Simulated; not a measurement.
# MoRu3: the cost of one run

Method: DFT PBE, scalar-relativistic, plane waves, PAW.

### 1 The system as given

It takes space group I4/mmm (No. 139, tetragonal). Conventional cell: a = 3.841 Å, b = 3.841 Å, c = 7.748 Å, α = 90.00°, β = 90.00°, γ = 90.00°. Mo (site symmetry 4/mmm) has 12 Ru at 2.72 to 2.73 Å in its first shell of neighbours. Around Ru (site symmetry -4m2) lie 8 Ru at 2.72 to 2.73 Å and 4 Mo at 2.73 Å. Ru (site symmetry 4/mmm) has 4 Mo at 2.72 Å and 8 Ru at 2.73 Å in its first shell of neighbours.

Coordinates:

```
Mo Ru
1.0
    -1.92067    1.92067    3.87415
     1.92067   -1.92067    3.87415
     1.92067    1.92067   -3.87415
Mo Ru
1 3
Cartesian
  0.0000 0.0000 0.0000
  0.0000 1.9207 1.9371
  1.9207 0.0000 1.9371
  0.0000 0.0000 3.8742
```

The cell was relaxed beforehand at this level, from a generated guess; it needn't be the stable form of this composition. At a tolerance of 0.05 Å it has space group I4/mmm (No. 139); it has 14.29 Å³/atom, an uncorrected energy of +0.04 eV/atom over the elements.

### 2 Static run: bands, density of states and charges

Contents of input.yaml:

```yaml
crystal:
  lattice:
    - [-1.9206737, 1.9206737, 3.8741533]
    - [1.9206737, -1.9206737, 3.8741533]
    - [1.9206737, 1.9206737, -3.8741533]
  atoms:
    - { symbol: Mo, position: [0.0, 0.0, 0.0] }
    - { symbol: Ru, position: [0.75, 0.25, 0.5] }
    - { symbol: Ru, position: [0.25, 0.75, 0.5] }
    - { symbol: Ru, position: [0.5, 0.5, 0.0] }
basis:
  ecutwfc: 420
kpoints:
  mp_grid: { grid: [16, 16, 16] }
  band_path:
    path:
      - [[0.0, 0.0, 0.0], [0.0, 0.0, 0.5], [0.25, 0.25, 0.25], [0.0, 0.5, 0.0], [0.0, 0.0, 0.0], [0.5, 0.5, -0.5], [0.311446, 0.688554, -0.311446]]
      - [[-0.311446, 0.311446, 0.311446], [0.0, 0.0, 0.0]]
      - [[0.0, 0.0, 0.5], [-0.12289199, 0.12289199, 0.5]]
      - [[0.5, 0.5, -0.12289199], [0.5, 0.5, -0.5]]
    npoints: 14
hamiltonian:
  xc: pbe
scf:
  occupations: { method: gaussian, width: 0.1 }
  n_extra_bands: 10
output:
  forces: true
  stress: true
  eigenvalues: true
  populations: true
  dos: { projected: true, de: 0.02, nscf_kmesh: { grid: [20, 20, 20] } }
  bader: true
```

On the command line:

```console
> dft run input.yaml --threads 1 --pin off --max-ram 3072MiB --backend cpu --events-out ev --progress --plain --runs-dir out
```

What time and memory should one allow on 1 thread of AMD EPYC 7R43 (Zen 3), shared host?

About 2.7 min, with a peak of 1.1 GiB.
